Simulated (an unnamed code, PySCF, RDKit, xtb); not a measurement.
# Which structure has the formula CH2FI?

Given the formula CH2FI and nothing else, which arrangement of the atoms is the most stable in the gas at 1000 K, and what are its properties?

Plan: many cheap relaxations first (GFN2-xTB), then density-functional screening, relaxation at B3LYP-D4/def2-TZVP, vibrations and a final energy. The numbers are computed, not measured.

3 further runs of the same task are left out: 3 set aside as unsound or not needed.

## (1) Drawing up candidates

A program enumerates the bonding patterns with one Lewis structure each (two rings at most, one unusual centre or charged pair), with their diastereomers. O–O, O–halogen and N–halogen bonds and N–N–N chains are not drawn. That gives 1 candidate.

```
label  SMILES     spin
 c279     FCI  singlet
```

Candidates are built by distance geometry, with a force field where one applies, in up to four conformers (letters a to d). 6 starts with atoms placed at random are added, to find patterns that the rules miss.

## (2) Cheap relaxation of all starts

All 7 starts are relaxed the same way. One of them, c587 (atoms placed at random), in full:

The input, start.xyz:

```xyz
5
c587
C     -1.145670     1.633450    -0.434010
F     -0.822520    -0.502250    -1.196980
I     -0.873070    -0.278100     1.472270
H     -1.073510     0.092810    -0.436370
H      0.359590     0.188130    -0.049990
```

Run with:

```bash
$ xtb start.xyz --gfn 2 --opt
```

Log, shortened:

```text
* xtb version 6.7.1
[...]
          :  # basis functions                  20          :
[...]
          :  # electrons                        20          :
[...]
          :  Hamiltonian                  GFN2-xTB          :
[...]
          :  net charge                          0          :
          :  unpaired electrons                  0          :
[...]
   *** convergence criteria satisfied after 20 iterations ***
[...]
   *** GEOMETRY OPTIMIZATION CONVERGED AFTER 31 ITERATIONS ***
[...]
   *** convergence criteria satisfied after 3 iterations ***
[...]
         ::                     SUMMARY                     ::
         :::::::::::::::::::::::::::::::::::::::::::::::::::::
         :: total energy             -11.689465235433 Eh    ::
         :: gradient norm              0.000538393224 Eh/a0 ::
         :: HOMO-LUMO gap              4.562891562413 eV    ::
         ::.................................................::
         :: SCC energy               -11.739431639033 Eh    ::
         :: -> isotropic ES            0.013955693239 Eh    ::
         :: -> anisotropic ES          0.001302709657 Eh    ::
         :: -> anisotropic XC         -0.004171260530 Eh    ::
         :: -> dispersion             -0.001992294332 Eh    ::
         :: repulsion energy           0.049966403600 Eh    ::
         :: add. restraining           0.000000000000 Eh    ::
         :: total charge               0.000000000000 e     ::
         :::::::::::::::::::::::::::::::::::::::::::::::::::::
[...]
        10        2.0000           -0.4277987             -11.6410 (HOMO)
        11                         -0.2601155              -7.0781 (LUMO)
[...]
     #   Z          covCN         q      C6AA      α(0)
     1   6 C        3.588     0.150    18.765     6.280
     2   9 F        0.868    -0.206    11.293     3.970
     3  53 I        1.051    -0.094   378.880    33.601
     4   1 H        0.930     0.075     2.029     2.227
     5   1 H        0.930     0.075     2.029     2.228
[...]
     #   Z sym  total        # sym  WBO       # sym  WBO       # sym  WBO
 ---------------------------------------------------------------------------
     1   6 C    3.894 --     2 F    0.992     4 H    0.974     5 H    0.974
                             3 I    0.953
     2   9 F    1.083 --     1 C    0.992
     3  53 I    1.023 --     1 C    0.953
     4   1 H    0.994 --     1 C    0.974
     5   1 H    0.994 --     1 C    0.974
 ---------------------------------------------------------------------------
[...]
molecular dipole:
                 x           y           z       tot (Debye)
 q only:        0.111       0.686      -0.037
   full:        0.256       0.982      -0.728       3.174
molecular quadrupole (traceless):
[...]
          | TOTAL ENERGY              -11.689465235433 Eh   |
          | GRADIENT NORM               0.000538393224 Eh/α |
          | HOMO-LUMO GAP               4.562891562413 eV   |
           -------------------------------------------------
[...]
```

## (3) Distinct minima at GFN2-xTB

7 of the 7 relaxations converged; 3 ended on a minimum already found. 4 distinct structures remain:

```
label             start   SMILES after     spin  energy (kcal/mol)
c279a  drawn and random            FCI  singlet                0.0
 c154            random  [F][CH][IH] ‡  singlet               67.5
 c461            random  [CH][IH][F] ‡  singlet              119.1
 c672            random  [CH][IH][F] ‡  singlet              125.1
```

‡ marks the bonded skeleton alone, with all bonds drawn single: no Lewis structure was assigned that passes a check against the bond lengths.

## (4) Second filter: single points

A choice of the minima (the low ones first, few conformers of a pattern, up to a cap) and the lowest that fell apart get a single point at r2SCAN-D4/def2-SVP on the tight-binding geometry, and one at HF/STO-3G for comparison. The lowest singlets are also tried as triplets at the same geometry (label ending in t). The first, c279a:

The input, input.yaml:

```yaml
crystal:
  periodic: [false, false, false]
  atoms:
    - symbol: C
      position_ang: [0.124084, -0.675033, 1.302850]
    - symbol: F
      position_ang: [-0.885806, -1.552984, 1.428340]
    - symbol: I
      position_ang: [1.741891, -1.516480, 0.151837]
    - symbol: H
      position_ang: [0.507071, -0.435352, 2.294934]
    - symbol: H
      position_ang: [-0.240197, 0.206460, 0.775015]
basis:
  gaussian:
    orbitals: def2-SVP
magnetization:
  spin_polarized: false
scf:
  lower_state_search: off
hamiltonian:
  xc: r2scan
  dispersion: d4
```

Run with:

```bash
$ dft run input.yaml --threads 2 --pin off --max-ram 4350MiB --events-out events.jsonl --progress --plain --runs-dir runs
```

Log, shortened:

```text
Warning: RAYON_NUM_THREADS=2 ignored (pool sized by the plan → 2); use --threads N
Functional definition: r2SCAN
  name "r2SCAN"
[...]
738 factors; their error is unknown
[...]
mean field -11885.17565886 eV, -436.7721494018 hartree, gradient 7.7e-6 eV, S^2 0.000000; 0 other end points of the search recorded, 0 dependent functions left out
reference -11885.17566515 eV, -436.7721496328 hartree; 21, 21 occupied and 43, 43 virtual orbitals, 738 factors
Total energy: -11885.19220367 eV, -436.7727574124 hartree
Checks for a lower state left out: stability, starts, cluster_reference, orbital_swaps, neighbouring_geometries, increment
```

Run time: 1.7 s. Hardware: 2 threads of Intel Xeon Platinum 8488C (Sapphire Rapids), shared host.

Relative energies in kcal/mol, each column from its lowest structure that stays in one piece:

```
 label         SMILES     spin  GFN2-xTB  HF/STO-3G  r2SCAN-D4/def2-SVP
 c279a            FCI  singlet       0.0        0.0                 0.0
  c154  [F][CH][IH] ‡  singlet      67.5      117.1                91.0
c279at            FCI  triplet         –          –               102.9
 c154t  [F][CH][IH] ‡  triplet         –          –               125.6
  c672  [CH][IH][F] ‡  singlet     125.1      340.5               156.7
  c461  [CH][IH][F] ‡  singlet     119.1      333.5               159.4
 c672t  [CH][IH][F] ‡  triplet         –          –               187.8
```

‡ marks the bonded skeleton alone, with all bonds drawn single: no Lewis structure was assigned that passes a check against the bond lengths.

## (5) Refinement at B3LYP-D4/def2-TZVP

3 candidates are relaxed at B3LYP-D4/def2-TZVP (chosen among the lowest in one piece, with other spins of them). The first, c279a:

The input, input.yaml:

```yaml
basis:
  gaussian:
    orbitals: def2-TZVP
crystal:
  periodic: [false, false, false]
  atoms:
    - {symbol: C, position_ang: [0.124084, -0.675033, 1.302850]}
    - {symbol: F, position_ang: [-0.885806, -1.552984, 1.428340]}
    - {symbol: I, position_ang: [1.741891, -1.516480, 0.151837]}
    - {symbol: H, position_ang: [0.507071, -0.435352, 2.294934]}
    - {symbol: H, position_ang: [-0.240197, 0.206460, 0.775015]}
hamiltonian:
  xc: {name: B3LYP}
  dispersion: d4
scf:
  lower_state_search: "off"
relax:
  f_tol: 0.003
```

Run with:

```bash
$ dft run input.yaml --threads 2 --pin off --max-ram 4350MiB --events-out events.jsonl --progress --plain --runs-dir runs
```

Log, shortened:

```text
Warning: RAYON_NUM_THREADS=2 ignored (pool sized by the plan → 2); use --threads N
[...]
Functional definition: B3LYP
  name "B3LYP"
[...]
835 factors; their error is unknown
[...]
mean field -11891.50095044 eV, -437.0045995800 hartree, gradient 5.3e-6 eV, S^2 0.000000; 0 other end points of the search recorded, 0 dependent functions left out
[...]
reference -11891.50114804 eV, -437.0046068416 hartree; 21, 21 occupied and 103, 103 virtual orbitals, 835 factors
relax step   1: F+E_penalty+E_count = -11891.62780669 eV  Δ(F+E_penalty+E_count) = +0.000e0 eV  max|allowed force component| = 6.792e-1 eV/Å  Δτ_max = 0.0000 Å  (18 SCF iters, accepted)
[...]
relax step   5: F+E_penalty+E_count = -11891.64186334 eV  Δ(F+E_penalty+E_count) = -1.723e-4 eV  max|allowed force component| = 3.343e-3 eV/Å  Δτ_max = 0.0024 Å  (22 SCF iters, accepted)
[...]
relax step   6: F+E_penalty+E_count = -11891.64186464 eV  Δ(F+E_penalty+E_count) = -1.296e-6 eV  max|allowed force component| = 8.854e-4 eV/Å  Δτ_max = 0.0004 Å  (23 SCF iters, accepted)
Total energy: -11891.64206102 eV, -437.0097852979 hartree
Atom 0 at     0.115390    -0.669889     1.309199 Å, force     0.000326    -0.000673    -0.000446 eV/Å
Atom 1 at    -0.904707    -1.566181     1.432160 Å, force    -0.000695    -0.000014     0.000337 eV/Å
Atom 2 at     1.745560    -1.508033     0.153663 Å, force     0.000885    -0.000275    -0.000550 eV/Å
Atom 3 at     0.519272    -0.435838     2.289390 Å, force     0.000004     0.000256     0.000862 eV/Å
Atom 4 at    -0.228472     0.206552     0.768564 Å, force    -0.000520     0.000707    -0.000202 eV/Å
Dipole moment:     0.017509     0.316311     0.125000 e Å
Checks for a lower state left out: stability, starts, cluster_reference, orbital_swaps, neighbouring_geometries, increment
```

Run time: 6.6 s. Hardware: 2 threads of Intel Xeon Platinum 8488C (Sapphire Rapids), shared host.

Energy change by step (eV): 0.0000, -0.0117, -0.0135, -0.0139, -0.0141, -0.0141.

After the run. Bond lengths: C1–F2 1.363 Å, C1–I3 2.167 Å, C1–H4 1.086 Å, C1–H5 1.086 Å. Angles: F2–C1–I3 110.9°, F2–C1–H4 109.8°, F2–C1–H5 109.8°, I3–C1–H4 106.6°, I3–C1–H5 106.6°, H4–C1–H5 113.2°.

## (6) Ranking at B3LYP-D4/def2-TZVP

```
 label     spin  r2SCAN-D4/def2-SVP (kcal/mol)  B3LYP-D4/def2-TZVP, relaxed (kcal/mol)     time                     note
 c279a  singlet                            0.0                                     0.0    6.6 s                         
c279at  triplet                          102.9                                    57.2  1.9 min  fell apart ([CH2]F.[I])
  c154  singlet                           91.0                                    80.3     16 s     fell apart (I.[CH]F)
```

c279a: Bond lengths: C1–F2 1.363 Å, C1–I3 2.167 Å, C1–H4 1.086 Å, C1–H5 1.086 Å. Angles: F2–C1–I3 110.9°, F2–C1–H4 109.8°, F2–C1–H5 109.8°, I3–C1–H4 106.6°, I3–C1–H5 106.6°, H4–C1–H5 113.2°.

c279at: Bond lengths: C1–F2 1.345 Å, C1–H4 1.080 Å, C1–H5 1.080 Å. Angles: F2–C1–H4 114.7°, F2–C1–H5 114.7°, H4–C1–H5 125.5°.

c154: Bond lengths: C1–F2 1.326 Å, I3–H4 1.614 Å, C1–H5 1.121 Å. Angles: F2–C1–H5 102.6°.

## (7) Vibrations and thermal terms

The lowest few in one piece go on as finalists (c279at, c154 drop out). Harmonic vibrations at B3LYP-D4/def2-TZVP test each finalist and give the zero-point energy and the thermal terms. The first, c279a:

The input, input.yaml:

```yaml
crystal:
  periodic: [false, false, false]
  atoms:
    - {symbol: C, position_ang: [0.115390, -0.669889, 1.309199]}
    - {symbol: F, position_ang: [-0.904707, -1.566181, 1.432160]}
    - {symbol: I, position_ang: [1.745560, -1.508033, 0.153663]}
    - {symbol: H, position_ang: [0.519272, -0.435838, 2.289390]}
    - {symbol: H, position_ang: [-0.228472, 0.206552, 0.768564]}
basis:
  gaussian:
    orbitals: def2-TZVP
total_charge: 0
hamiltonian:
  xc: {name: B3LYP}
  dispersion: d4
scf:
  lower_state_search: "off"
phonons: {}
```

Run with:

```bash
$ dft run input.yaml --threads 2 --pin off --max-ram 4350MiB --events-out events.jsonl --progress --plain --runs-dir runs
```

Log, shortened:

```text
Warning: RAYON_NUM_THREADS=2 ignored (pool sized by the plan → 2); use --threads N
[... 2 set-up lines as earlier in the session ...]
[...]
835 factors; their error is unknown
[...]
mean field -11891.51519899 eV, -437.0051232043 hartree, gradient 6.0e-6 eV, S^2 0.000000; 0 other end points of the search recorded, 0 dependent functions left out
[...]
reference -11891.51539537 eV, -437.0051304212 hartree; 21, 21 occupied and 103, 103 virtual orbitals, 835 factors
[...]
835 factors; their error is unknown
mean field -11891.51511265 eV, -437.0051200315 hartree, gradient 1.9e-6 eV, S^2 0.000000; 0 other end points of the search recorded, 0 dependent functions left out
[...]
reference -11891.51530897 eV, -437.0051272460 hartree; 21, 21 occupied and 103, 103 virtual orbitals, 835 factors
[...]
835 factors; their error is unknown
[...]
reference -11891.51529880 eV, -437.0051268724 hartree; 21, 21 occupied and 103, 103 virtual orbitals, 835 factors
Total energy: -11891.64206094 eV, -437.0097852952 hartree
Atom 0 at     0.115390    -0.669889     1.309199 Å, force     0.000314    -0.000681    -0.000442 eV/Å
Atom 1 at    -0.904707    -1.566181     1.432160 Å, force    -0.000681     0.000004     0.000337 eV/Å
Atom 2 at     1.745560    -1.508033     0.153663 Å, force     0.000888    -0.000275    -0.000553 eV/Å
Atom 3 at     0.519272    -0.435838     2.289390 Å, force    -0.000001     0.000253     0.000856 eV/Å
Atom 4 at    -0.228472     0.206552     0.768564 Å, force    -0.000520     0.000698    -0.000198 eV/Å
Dipole moment:     0.017510     0.316311     0.125000 e Å
Vibrations: 263.86 557.67 862.17 1065.94 1241.39 1294.24 1487.66 3095.99 3181.36 cm⁻¹, zero-point energy 0.809015 eV
Checks for a lower state left out: stability, starts, cluster_reference, orbital_swaps, neighbouring_geometries, increment
```

It took 21 s on 2 threads of Intel Xeon Platinum 8488C (Sapphire Rapids), shared host.

## (8) Zero-point energy and free-energy terms

At 1000 K and 1 atm, ideal gas, rigid rotor and harmonic oscillator:

```
label  SMILES     spin  point group  lowest mode (cm⁻¹)  zero-point (kcal/mol)  G − E (kcal/mol)
c279a     FCI  singlet           Cs                 264                   18.7             -54.3
```

## (9) The final energy

Single points at CCSD(T)/def2-TZVPP on the refined geometries decide the order.

c279a, CCSD(T)/def2-TZVPP:

Changes to input.yaml since step 7:

```diff
@@ -10,9 +10,5 @@
   gaussian:
-    orbitals: def2-TZVP
-total_charge: 0
-hamiltonian:
-  xc: {name: B3LYP}
-  dispersion: d4
-scf:
-  lower_state_search: "off"
-phonons: {}
+    orbitals: def2-TZVPP
+correlation:
+  method: ccsd_t
+  frozen_orbitals: {I: 4, F: 1, C: 1, H: 0}
```

Run with:

```bash
$ dft run input.yaml --threads 2 --pin off --max-ram 4350MiB --events-out events.jsonl --progress --plain --runs-dir runs
```

Log, shortened:

```text
Warning: RAYON_NUM_THREADS=2 ignored (pool sized by the plan → 2); use --threads N
Functional definition: HF
  name "HF"
[...]
1030 factors; integrals over basis functions are off by at most 1.2e-3 eV
[...]
mean field -11841.69934445 eV, -435.1744243163 hartree, gradient 1.9e-6 eV, S^2 0.000000; 0 other end points of the search recorded, 0 dependent functions left out
6 core orbitals not correlated: weight in the atoms' cores, before any rotation towards them, 1.000 or more for the frozen orbitals, at most 0.000 for the correlated occupied ones
reference -11841.69934445 eV, -435.1744243163 hartree; 15, 15 occupied and 119, 119 virtual orbitals, 1030 factors
second order -25.02958594 eV of doubles, -0.00000000 eV of singles
cycle   1  -23.91562336 eV  change     1.1e0 eV  update   9.6e-2
[...]
cycle  10  -24.54263857 eV  change   -2.0e-5 eV  update   1.3e-5
perturbative correction -0.68520054 eV, -0.0251806554 hartree
Total energy: -11866.92718355 eV, -436.1015303035 hartree
```

It took 10 s on 2 threads of Intel Xeon Platinum 8488C (Sapphire Rapids), shared host; peak memory 0.73 GiB.

## (10) Free energies and the winner

Energies in kcal/mol from c279a; G adds the thermal terms to the CCSD(T)/def2-TZVPP energy. The columns left of the relaxed level are at the tight-binding geometries.

```
label  SMILES     spin  GFN2-xTB  HF/STO-3G  r2SCAN-D4/def2-SVP  B3LYP-D4/def2-TZVP  HF/def2-TZVPP  MP2/def2-TZVPP  CCSD(T)/def2-TZVPP    G  share at equilibrium     T1
c279a     FCI  singlet       0.0        0.0                 0.0                 0.0            0.0             0.0                 0.0  0.0               100.0 %  0.010
```

Lowest found: c279a, `FCI`, a singlet of point group Cs. Bond lengths: C1–F2 1.363 Å, C1–I3 2.167 Å, C1–H4 1.086 Å, C1–H5 1.086 Å. Angles: F2–C1–I3 110.9°, F2–C1–H4 109.8°, F2–C1–H5 109.8°, I3–C1–H4 106.6°, I3–C1–H5 106.6°, H4–C1–H5 113.2°.

```xyz
5

C     0.1154   -0.6699    1.3092
F    -0.9047   -1.5662    1.4322
I     1.7456   -1.5080    0.1537
H     0.5193   -0.4358    2.2894
H    -0.2285    0.2066    0.7686
```

## (11) Density, orbitals and dipole (PBE0/def2-TZVPD)

The input, input.yaml:

```yaml
crystal:
  periodic: [false, false, false]
  atoms:
    - symbol: C
      position_ang: [0.115390, -0.669889, 1.309199]
    - symbol: F
      position_ang: [-0.904707, -1.566181, 1.432160]
    - symbol: I
      position_ang: [1.745560, -1.508033, 0.153663]
    - symbol: H
      position_ang: [0.519272, -0.435838, 2.289390]
    - symbol: H
      position_ang: [-0.228472, 0.206552, 0.768564]
basis:
  gaussian:
    orbitals: def2-TZVPD
total_charge: 0
magnetization:
  spin_polarized: false
  initial_magnetization: 0
hamiltonian:
  xc: {name: PBE0}
output: {forces: true, orbitals: {seedname: orbitals}}
```

Run with:

```bash
$ dft run input.yaml --threads 2 --pin off --max-ram 4350MiB --events-out events.jsonl --progress --plain --runs-dir runs
```

Log, shortened:

```text
Warning: RAYON_NUM_THREADS=2 ignored (pool sized by the plan → 2); use --threads N
Functional definition: PBE0
  name "PBE0"
[...]
932 factors; their error is unknown
[...]
mean field -11885.32304707 eV, -436.7775658185 hartree, gradient 5.2e-5 eV, S^2 0.000000; 0 other end points of the search recorded, 0 dependent functions left out
[...]
reference -11885.32308210 eV, -436.7775671057 hartree; 21, 21 occupied and 133, 133 virtual orbitals, 932 factors
Total energy: -11885.32308210 eV, -436.7775671057 hartree
Atom 0 at     0.115390    -0.669889     1.309199 Å, force    -0.061048    -0.424505    -0.149294 eV/Å
Atom 1 at    -0.904707    -1.566181     1.432160 Å, force     0.303508     0.250509    -0.043412 eV/Å
Atom 2 at     1.745560    -1.508033     0.153663 Å, force    -0.268298     0.135928     0.189330 eV/Å
Atom 3 at     0.519272    -0.435838     2.289390 Å, force     0.035774    -0.000601     0.048173 eV/Å
Atom 4 at    -0.228472     0.206552     0.768564 Å, force    -0.009936     0.038669    -0.044796 eV/Å
Dipole moment:     0.010705     0.312389     0.126689 e Å
```

Wall time 2.2 s (2 threads of Intel Xeon Platinum 8488C (Sapphire Rapids), shared host).

## (12) Frequencies after a tight-binding relaxation (GFN2-xTB)

The input, start.xyz:

```xyz
5
c279a
C      0.115390    -0.669889     1.309199
F     -0.904707    -1.566181     1.432160
I      1.745560    -1.508033     0.153663
H      0.519272    -0.435838     2.289390
H     -0.228472     0.206552     0.768564
```

Run with:

```bash
$ xtb start.xyz --gfn 2 --ohess tight
```

Log, shortened:

```text
* xtb version 6.7.1
[...]
          :  # basis functions                  20          :
[...]
          :  # electrons                        20          :
[...]
          :  Hamiltonian                  GFN2-xTB          :
[...]
          :  net charge                          0          :
          :  unpaired electrons                  0          :
[...]
   *** convergence criteria satisfied after 11 iterations ***
[...]
   *** GEOMETRY OPTIMIZATION CONVERGED AFTER 7 ITERATIONS ***
[...]
   *** convergence criteria satisfied after 3 iterations ***
[...]
         ::                     SUMMARY                     ::
         :::::::::::::::::::::::::::::::::::::::::::::::::::::
         :: total energy             -11.689465410873 Eh    ::
         :: gradient norm              0.000433921022 Eh/a0 ::
         :: HOMO-LUMO gap              4.562049413372 eV    ::
         ::.................................................::
         :: SCC energy               -11.739419240055 Eh    ::
         :: -> isotropic ES            0.013963750775 Eh    ::
         :: -> anisotropic ES          0.001302552799 Eh    ::
         :: -> anisotropic XC         -0.004159790808 Eh    ::
         :: -> dispersion             -0.001992182181 Eh    ::
         :: repulsion energy           0.049953829182 Eh    ::
         :: add. restraining           0.000000000000 Eh    ::
         :: total charge              -0.000000000000 e     ::
         :::::::::::::::::::::::::::::::::::::::::::::::::::::
[...]
        10        2.0000           -0.4278174             -11.6415 (HOMO)
        11                         -0.2601652              -7.0795 (LUMO)
[...]
     #   Z          covCN         q      C6AA      α(0)
     1   6 C        3.588     0.150    18.766     6.280
     2   9 F        0.867    -0.206    11.294     3.971
     3  53 I        1.050    -0.094   378.874    33.601
     4   1 H        0.930     0.075     2.029     2.227
     5   1 H        0.930     0.075     2.029     2.227
[...]
          | TOTAL ENERGY              -11.689465410873 Eh   |
          | TOTAL ENTHALPY            -11.656250574316 Eh   |
          | TOTAL FREE ENERGY         -11.688557481541 Eh   |
          | GRADIENT NORM               0.000433925543 Eh/α |
[...]
```

[end of part 1 of 2]
